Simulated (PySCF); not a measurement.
# C2H5ClGeS2: core binding energies at several levels of theory, part 3 of 3

PySCF 2.14.0. Atoms count from 0.

## 9. Core-electron binding energies: SCAN, X2C

The job: settings as JSON, then the geometry in Å.

```
{"job": {"kind": "xps", "basis": "def2-TZVP"}, "charge": 0, "multiplicity": 1}
Cl     2.988274    -1.627531     0.247142
Ge     1.475285    -0.563008    -0.882172
S      0.984129     1.424711    -0.051014
C     -0.477623     0.812004     0.866984
C     -1.353572    -0.079627     0.011512
S     -0.474944    -1.571877    -0.591954
H      2.014133    -0.486484    -2.313802
H     -1.033155     1.713623     1.168718
H     -0.147433     0.288084     1.776822
H     -1.755450     0.477368    -0.848048
H     -2.198943    -0.461757     0.605446
```

Level: delta-SCF UKS SCAN, def2-TZVP on the ionised atom, pcseg-1 elsewhere, spin-free X2C.

Log:

```text
ground state, core basis on atom 0 (Cl), 153 functions
  cycle   1  E = -3433.04394609  |g| = 4.33e-01
  cycle   2  E = -3432.96498956  |g| = 6.87e-01
  cycle   3  E = -3433.09645817  |g| = 9.43e-02
  cycle   4  E = -3433.09930255  |g| = 3.16e-02
  cycle   5  E = -3433.09957266  |g| = 9.18e-03
  cycle   6  E = -3433.09959384  |g| = 4.17e-03
  cycle   7  E = -3433.09959930  |g| = 1.27e-03
  cycle   8  E = -3433.09960430  |g| = 2.16e-04
  E(ground) = -3433.25251139 Eh
hole in Cl 1s of atom 0
  cycle   1  E = -3327.89626545  |g| = 3.72e+00
  cycle   2  E = -3327.87727965  |g| = 1.86e+00
  cycle   3  E = -3328.40804226  |g| = 9.16e-01
  cycle   4  E = -3328.95858760  |g| = 2.82e-01
  cycle   5  E = -3328.99532269  |g| = 1.56e-01
  cycle   6  E = -3329.01072115  |g| = 3.50e-02
  cycle   7  E = -3329.01133905  |g| = 1.79e-02
  cycle   8  E = -3329.01152219  |g| = 7.19e-03
  cycle   9  E = -3329.01155939  |g| = 1.63e-03
  cycle  10  E = -3329.01155863  |g| = 8.10e-04
  cycle  11  E = -3329.01156115  |g| = 2.21e-04
  E(ion) = -3329.17698415 Eh   <S^2> = 0.7520   hole on atom = 1.000   binding energy = 2832.039 eV
hole in Cl 2p of atom 0
  cycle   1  E = -3425.03161679  |g| = 1.62e+00
  cycle   2  E = -3424.62769754  |g| = 1.36e+00
  cycle   3  E = -3425.25843602  |g| = 5.59e-01
  cycle   4  E = -3425.47249503  |g| = 2.14e-01
  cycle   5  E = -3425.49849620  |g| = 7.56e-02
  cycle   6  E = -3425.50163356  |g| = 2.60e-02
  cycle   7  E = -3425.50203184  |g| = 9.62e-03
  cycle   8  E = -3425.50208402  |g| = 4.07e-03
  cycle   9  E = -3425.50209457  |g| = 1.36e-03
  cycle  10  E = -3425.50209604  |g| = 3.80e-04
  E(ion) = -3425.66621488 Eh   <S^2> = 0.7519   hole on atom = 1.001   binding energy = 206.434 eV
  2p3/2 = 205.855 eV   2p1/2 = 207.476 eV
ground state, core basis on atom 2 (S), 153 functions
  cycle   1  E = -3433.10675849  |g| = 5.33e-02
  cycle   2  E = -3433.10597879  |g| = 7.06e-02
  cycle   3  E = -3433.10745037  |g| = 1.51e-02
  cycle   4  E = -3433.10750902  |g| = 3.47e-03
  cycle   5  E = -3433.10751063  |g| = 1.26e-03
  cycle   6  E = -3433.10751049  |g| = 2.54e-04
  E(ground) = -3433.26421574 Eh
hole in S 1s of atom 2
  cycle   1  E = -3340.83527467  |g| = 3.45e+00
  cycle   2  E = -3338.94586146  |g| = 2.40e+00
  cycle   3  E = -3333.25214549  |g| = 2.75e+00
  cycle   4  E = -3341.84656727  |g| = 3.74e-01
  cycle   5  E = -3341.80890969  |g| = 4.65e-01
  cycle   6  E = -3341.93265273  |g| = 4.12e-02
  cycle   7  E = -3341.93322260  |g| = 3.14e-02
  cycle   8  E = -3341.93381248  |g| = 1.15e-02
  cycle   9  E = -3341.93389801  |g| = 2.65e-03
  cycle  10  E = -3341.93390643  |g| = 7.95e-04
  cycle  11  E = -3341.93390555  |g| = 3.09e-04
  E(ion) = -3342.08488323 Eh   <S^2> = 0.7515   hole on atom = 1.000   binding energy = 2481.116 eV
hole in S 2p of atom 2
  cycle   1  E = -3426.40696117  |g| = 1.47e+00
  cycle   2  E = -3424.31006463  |g| = 1.93e+00
  cycle   3  E = -3426.12655338  |g| = 1.00e+00
  cycle   4  E = -3426.83978081  |g| = 1.52e-01
  cycle   5  E = -3426.84196952  |g| = 1.52e-01
  cycle   6  E = -3426.85559023  |g| = 3.42e-02
  cycle   7  E = -3426.85622399  |g| = 1.37e-02
  cycle   8  E = -3426.85634691  |g| = 3.50e-03
  cycle   9  E = -3426.85635179  |g| = 1.44e-03
  cycle  10  E = -3426.85635498  |g| = 5.32e-04
  cycle  11  E = -3426.85635302  |g| = 2.37e-04
  E(ion) = -3427.02092920 Eh   <S^2> = 0.7534   hole on atom = 1.001   binding energy = 169.888 eV
  2p3/2 = 169.664 eV   2p1/2 = 170.888 eV
ground state, core basis on atom 3 (C), 151 functions
  cycle   1  E = -3433.09116963  |g| = 2.85e-02
  cycle   2  E = -3433.09073498  |g| = 4.61e-02
  cycle   3  E = -3433.09139442  |g| = 4.94e-03
  cycle   4  E = -3433.09140010  |g| = 2.17e-03
  cycle   5  E = -3433.09140074  |g| = 6.70e-04
  cycle   6  E = -3433.09140249  |g| = 1.58e-04
  E(ground) = -3433.26133013 Eh
hole in C 1s of atom 3
  cycle   1  E = -3421.78201147  |g| = 1.48e+00
  cycle   2  E = -3418.81890943  |g| = 2.43e+00
  cycle   3  E = -3421.64397206  |g| = 9.57e-01
  cycle   4  E = -3422.25015995  |g| = 4.07e-01
  cycle   5  E = -3422.32740919  |g| = 1.92e-01
  cycle   6  E = -3422.34660706  |g| = 6.81e-02
  cycle   7  E = -3422.34969794  |g| = 1.42e-02
  cycle   8  E = -3422.34984981  |g| = 5.32e-03
  cycle   9  E = -3422.34987653  |g| = 2.70e-03
  cycle  10  E = -3422.34988406  |g| = 2.03e-03
  cycle  11  E = -3422.34988963  |g| = 7.33e-04
  cycle  12  E = -3422.34988969  |g| = 3.29e-04
  E(ion) = -3422.51975063 Eh   <S^2> = 0.7757   hole on atom = 1.000   binding energy = 292.293 eV
```

Run time: 25 s. Hardware: 1 thread of Arm Neoverse V2, shared host; peak memory 0.46 GiB.

Binding energies by hole, beside the orbital energy of the ground state; the difference holds orbital relaxation and, for a density functional, its self-interaction error:

| hole | stands for | environment | ΔSCF (eV; 2p as the shell's mean) | −ε (eV) | ⟨S²⟩ |
| --- | --- | --- | --- | --- | --- |
| Cl1s on Cl0 | Cl0 | chlorine bonded to Ge | 2832.04 | 2764.2 | 0.752 |
| Cl2p on Cl0 | Cl0 | chlorine bonded to Ge | 206.40 | 193.5 | 0.752 |
| S1s on S2 | S2, S5 | sulfur bonded to C, Ge, in a 5-membered ring | 2481.12 | 2416.5 | 0.751 |
| S2p on S2 | S2, S5 | sulfur bonded to C, Ge, in a 5-membered ring | 170.07 | 158.7 | 0.753 |
| C1s on C3 | C3, C4 | sp3 CH2 bonded to S | 292.29 | 275.4 | 0.776 |

Each hole run stands for the others of its class of like atoms.

With the spin-orbit splitting: Cl0 2p3/2 205.86, 2p1/2 207.48 eV; S2 2p3/2 169.66, 2p1/2 170.89 eV. The table gives each 2p level as the mean over the whole 2p shell (two parts 2p3/2, one part 2p1/2), which differs a little from the single hole in the log.

## 10. Core holes by ΔSCF: SCAN, non-relativistic

Settings changed since step 9:

```diff
@@ -1,2 +1,2 @@
-{"job": {"kind": "xps", "basis": "def2-TZVP"}, "charge": 0, "multiplicity": 1}
+{"job": {"kind": "xps", "x2c": false}, "charge": 0, "multiplicity": 1}
 Cl     2.988274    -1.627531     0.247142
```

With the program's defaults for keys left out, this is: delta-SCF UKS SCAN, pcX-2 on the ionised atom, pcseg-1 elsewhere, non-relativistic.

Log:

```text
ground state, core basis on atom 0 (Cl), 176 functions
  cycle   1  E = -3412.59527119  |g| = 6.40e-01
  cycle   2  E = -3412.50527703  |g| = 7.19e-01
  cycle   3  E = -3412.63884238  |g| = 2.30e-01
  cycle   4  E = -3412.65409750  |g| = 6.67e-02
  cycle   5  E = -3412.65544031  |g| = 1.74e-02
  cycle   6  E = -3412.65549957  |g| = 7.08e-03
  cycle   7  E = -3412.65550967  |g| = 1.77e-03
  cycle   8  E = -3412.65550963  |g| = 5.59e-04
  cycle   9  E = -3412.65551369  |g| = 8.48e-05
  E(ground) = -3412.80629847 Eh
hole in Cl 1s of atom 0
  cycle   1  E = -3307.84295565  |g| = 5.42e+00
  cycle   2  E = -3307.97286225  |g| = 2.25e+00
  cycle   3  E = -3308.37616399  |g| = 1.06e+00
  cycle   4  E = -3308.95652780  |g| = 4.41e-01
  cycle   5  E = -3309.05981439  |g| = 2.13e-01
  cycle   6  E = -3309.08801461  |g| = 5.53e-02
  cycle   7  E = -3309.08918570  |g| = 3.34e-02
  cycle   8  E = -3309.08987772  |g| = 1.11e-02
  cycle   9  E = -3309.08996301  |g| = 3.19e-03
  cycle  10  E = -3309.08996654  |g| = 1.30e-03
  cycle  11  E = -3309.08996961  |g| = 3.34e-04
  E(ion) = -3309.25162015 Eh   <S^2> = 0.7523   hole on atom = 1.000   binding energy = 2817.866 eV
hole in Cl 2p of atom 0
  cycle   1  E = -3404.59962225  |g| = 1.70e+00
  cycle   2  E = -3404.28191422  |g| = 1.42e+00
  cycle   3  E = -3404.86586878  |g| = 5.30e-01
  cycle   4  E = -3405.04501633  |g| = 2.25e-01
  cycle   5  E = -3405.07428052  |g| = 6.84e-02
  cycle   6  E = -3405.07667402  |g| = 2.62e-02
  cycle   7  E = -3405.07704894  |g| = 1.13e-02
  cycle   8  E = -3405.07712483  |g| = 4.46e-03
  cycle   9  E = -3405.07713540  |g| = 1.15e-03
  cycle  10  E = -3405.07713553  |g| = 3.52e-04
  E(ion) = -3405.23962190 Eh   <S^2> = 0.7521   hole on atom = 1.001   binding energy = 205.900 eV
  2p3/2 = 205.316 eV   2p1/2 = 206.942 eV
ground state, core basis on atom 2 (S), 176 functions
  cycle   1  E = -3412.66079398  |g| = 5.33e-02
  cycle   2  E = -3412.66022244  |g| = 6.46e-02
  cycle   3  E = -3412.66121398  |g| = 1.41e-02
  cycle   4  E = -3412.66127601  |g| = 3.69e-03
  cycle   5  E = -3412.66127877  |g| = 1.45e-03
  cycle   6  E = -3412.66127928  |g| = 3.67e-04
  E(ground) = -3412.81699812 Eh
hole in S 1s of atom 2
  cycle   1  E = -3320.70302751  |g| = 5.04e+00
  cycle   2  E = -3318.93105485  |g| = 2.70e+00
  cycle   3  E = -3311.58107654  |g| = 3.02e+00
  cycle   4  E = -3321.86140749  |g| = 3.36e-01
  cycle   5  E = -3321.79816481  |g| = 4.69e-01
  cycle   6  E = -3321.92528382  |g| = 5.43e-02
  cycle   7  E = -3321.92663562  |g| = 2.36e-02
  cycle   8  E = -3321.92694754  |g| = 9.76e-03
  cycle   9  E = -3321.92700857  |g| = 1.77e-03
  cycle  10  E = -3321.92700861  |g| = 6.26e-04
  cycle  11  E = -3321.92701031  |g| = 3.97e-04
  E(ion) = -3322.07408431 Eh   <S^2> = 0.7516   hole on atom = 1.000   binding energy = 2469.240 eV
hole in S 2p of atom 2
  cycle   1  E = -3405.96935760  |g| = 1.53e+00
  cycle   2  E = -3403.95228624  |g| = 1.98e+00
  cycle   3  E = -3405.70185686  |g| = 1.01e+00
  cycle   4  E = -3406.41121485  |g| = 1.55e-01
  cycle   5  E = -3406.41315172  |g| = 1.48e-01
  cycle   6  E = -3406.42531596  |g| = 3.89e-02
  cycle   7  E = -3406.42608517  |g| = 1.67e-02
  cycle   8  E = -3406.42626757  |g| = 3.59e-03
  cycle   9  E = -3406.42627434  |g| = 1.74e-03
  cycle  10  E = -3406.42627620  |g| = 6.04e-04
  cycle  11  E = -3406.42627539  |g| = 2.64e-04
  E(ion) = -3406.58909561 Eh   <S^2> = 0.7534   hole on atom = 1.001   binding energy = 169.470 eV
  2p3/2 = 169.237 eV   2p1/2 = 170.466 eV
ground state, core basis on atom 3 (C), 165 functions
  cycle   1  E = -3412.63295491  |g| = 4.44e-02
  cycle   2  E = -3412.63267689  |g| = 3.85e-02
  cycle   3  E = -3412.63299731  |g| = 1.99e-02
  cycle   4  E = -3412.63310803  |g| = 3.78e-03
  cycle   5  E = -3412.63311568  |g| = 7.41e-04
  cycle   6  E = -3412.63311447  |g| = 1.48e-04
  E(ground) = -3412.80171920 Eh
hole in C 1s of atom 3
  cycle   1  E = -3401.32545898  |g| = 1.51e+00
  cycle   2  E = -3398.38597343  |g| = 2.59e+00
  cycle   3  E = -3401.37024328  |g| = 8.42e-01
  cycle   4  E = -3401.80125196  |g| = 4.11e-01
  cycle   5  E = -3401.89454174  |g| = 1.60e-01
  cycle   6  E = -3401.90642515  |g| = 5.95e-02
  cycle   7  E = -3401.90883601  |g| = 1.68e-02
  cycle   8  E = -3401.90903917  |g| = 5.51e-03
  cycle   9  E = -3401.90906527  |g| = 2.64e-03
  cycle  10  E = -3401.90907791  |g| = 1.91e-03
  cycle  11  E = -3401.90907950  |g| = 7.73e-04
  cycle  12  E = -3401.90907927  |g| = 3.08e-04
  E(ion) = -3402.07803547 Eh   <S^2> = 0.7786   hole on atom = 1.000   binding energy = 291.806 eV
```

Wall time 26 s (1 thread of Arm Neoverse V2, shared host); peak memory 0.61 GiB.

The holes in one table. −ε is the ground-state orbital energy:

| hole | stands for | environment | ΔSCF (eV; 2p as the shell's mean) | −ε (eV) | ⟨S²⟩ |
| --- | --- | --- | --- | --- | --- |
| Cl1s on Cl0 | Cl0 | chlorine bonded to Ge | 2817.87 | 2753.5 | 0.752 |
| Cl2p on Cl0 | Cl0 | chlorine bonded to Ge | 205.86 | 193.2 | 0.752 |
| S1s on S2 | S2, S5 | sulfur bonded to C, Ge, in a 5-membered ring | 2469.24 | 2408.0 | 0.752 |
| S2p on S2 | S2, S5 | sulfur bonded to C, Ge, in a 5-membered ring | 169.65 | 158.5 | 0.753 |
| C1s on C3 | C3, C4 | sp3 CH2 bonded to S | 291.81 | 275.4 | 0.779 |

Each hole run stands for the others of its class of like atoms.

With the spin-orbit splitting: Cl0 2p3/2 205.32, 2p1/2 206.94 eV; S2 2p3/2 169.24, 2p1/2 170.47 eV. The table gives each 2p level as the mean over the whole 2p shell (two parts 2p3/2, one part 2p1/2), which differs a little from the single hole in the log.

## 11. Results

The summary covers parts 1 to 3.

```
                                           quantity                 value
                                        point group                    C1
               rotational constants (main isotopes)  1.95, 1.14, 0.88 GHz
                  Cl1s binding energies, SCAN/pcX-2        Cl0 2827.88 eV
                  Cl2p binding energies, SCAN/pcX-2         Cl0 205.84 eV
                   S1s binding energies, SCAN/pcX-2         S2 2476.96 eV
                   S2p binding energies, SCAN/pcX-2          S2 169.61 eV
                   C1s binding energies, SCAN/pcX-2          C3 291.90 eV
                 Cl1s binding energies, B3LYP/pcX-2        Cl0 2825.45 eV
                 Cl2p binding energies, B3LYP/pcX-2         Cl0 205.43 eV
                  S1s binding energies, B3LYP/pcX-2         S2 2474.81 eV
                  S2p binding energies, B3LYP/pcX-2          S2 169.26 eV
                  C1s binding energies, B3LYP/pcX-2          C3 291.88 eV
                  Cl1s binding energies, PBE0/pcX-2        Cl0 2824.87 eV
                  Cl2p binding energies, PBE0/pcX-2         Cl0 205.28 eV
                   S1s binding energies, PBE0/pcX-2         S2 2474.24 eV
                   S2p binding energies, PBE0/pcX-2          S2 169.13 eV
                   C1s binding energies, PBE0/pcX-2          C3 291.42 eV
                   Cl1s binding energies, PBE/pcX-2        Cl0 2823.33 eV
                   Cl2p binding energies, PBE/pcX-2         Cl0 204.76 eV
                    S1s binding energies, PBE/pcX-2         S2 2472.85 eV
                    S2p binding energies, PBE/pcX-2          S2 168.70 eV
                    C1s binding energies, PBE/pcX-2          C3 290.99 eV
                    Cl1s binding energies, HF/pcX-2        Cl0 2829.01 eV
                    Cl2p binding energies, HF/pcX-2         Cl0 205.46 eV
                     S1s binding energies, HF/pcX-2         S2 2477.86 eV
                     S2p binding energies, HF/pcX-2          S2 169.00 eV
                     C1s binding energies, HF/pcX-2          C3 291.75 eV
                  Cl1s binding energies, SCAN/pcX-1        Cl0 2827.88 eV
                  Cl2p binding energies, SCAN/pcX-1         Cl0 205.92 eV
                   S1s binding energies, SCAN/pcX-1         S2 2476.99 eV
                   S2p binding energies, SCAN/pcX-1          S2 169.75 eV
                   C1s binding energies, SCAN/pcX-1          C3 291.89 eV
              Cl1s binding energies, SCAN/def2-TZVP        Cl0 2832.04 eV
              Cl2p binding energies, SCAN/def2-TZVP         Cl0 206.40 eV
               S1s binding energies, SCAN/def2-TZVP         S2 2481.12 eV
               S2p binding energies, SCAN/def2-TZVP          S2 170.07 eV
               C1s binding energies, SCAN/def2-TZVP          C3 292.29 eV
Cl1s binding energies, SCAN/pcX-2, non-relativistic        Cl0 2817.87 eV
Cl2p binding energies, SCAN/pcX-2, non-relativistic         Cl0 205.86 eV
 S1s binding energies, SCAN/pcX-2, non-relativistic         S2 2469.24 eV
 S2p binding energies, SCAN/pcX-2, non-relativistic          S2 169.65 eV
 C1s binding energies, SCAN/pcX-2, non-relativistic          C3 291.81 eV
```

Relaxing lowered the energy by 0.077 eV in 8 steps; the close pair that moved most is Ge1–S2, from 2.253 to 2.210 Å. No frequency check was run at this level, so the end point may be a saddle.
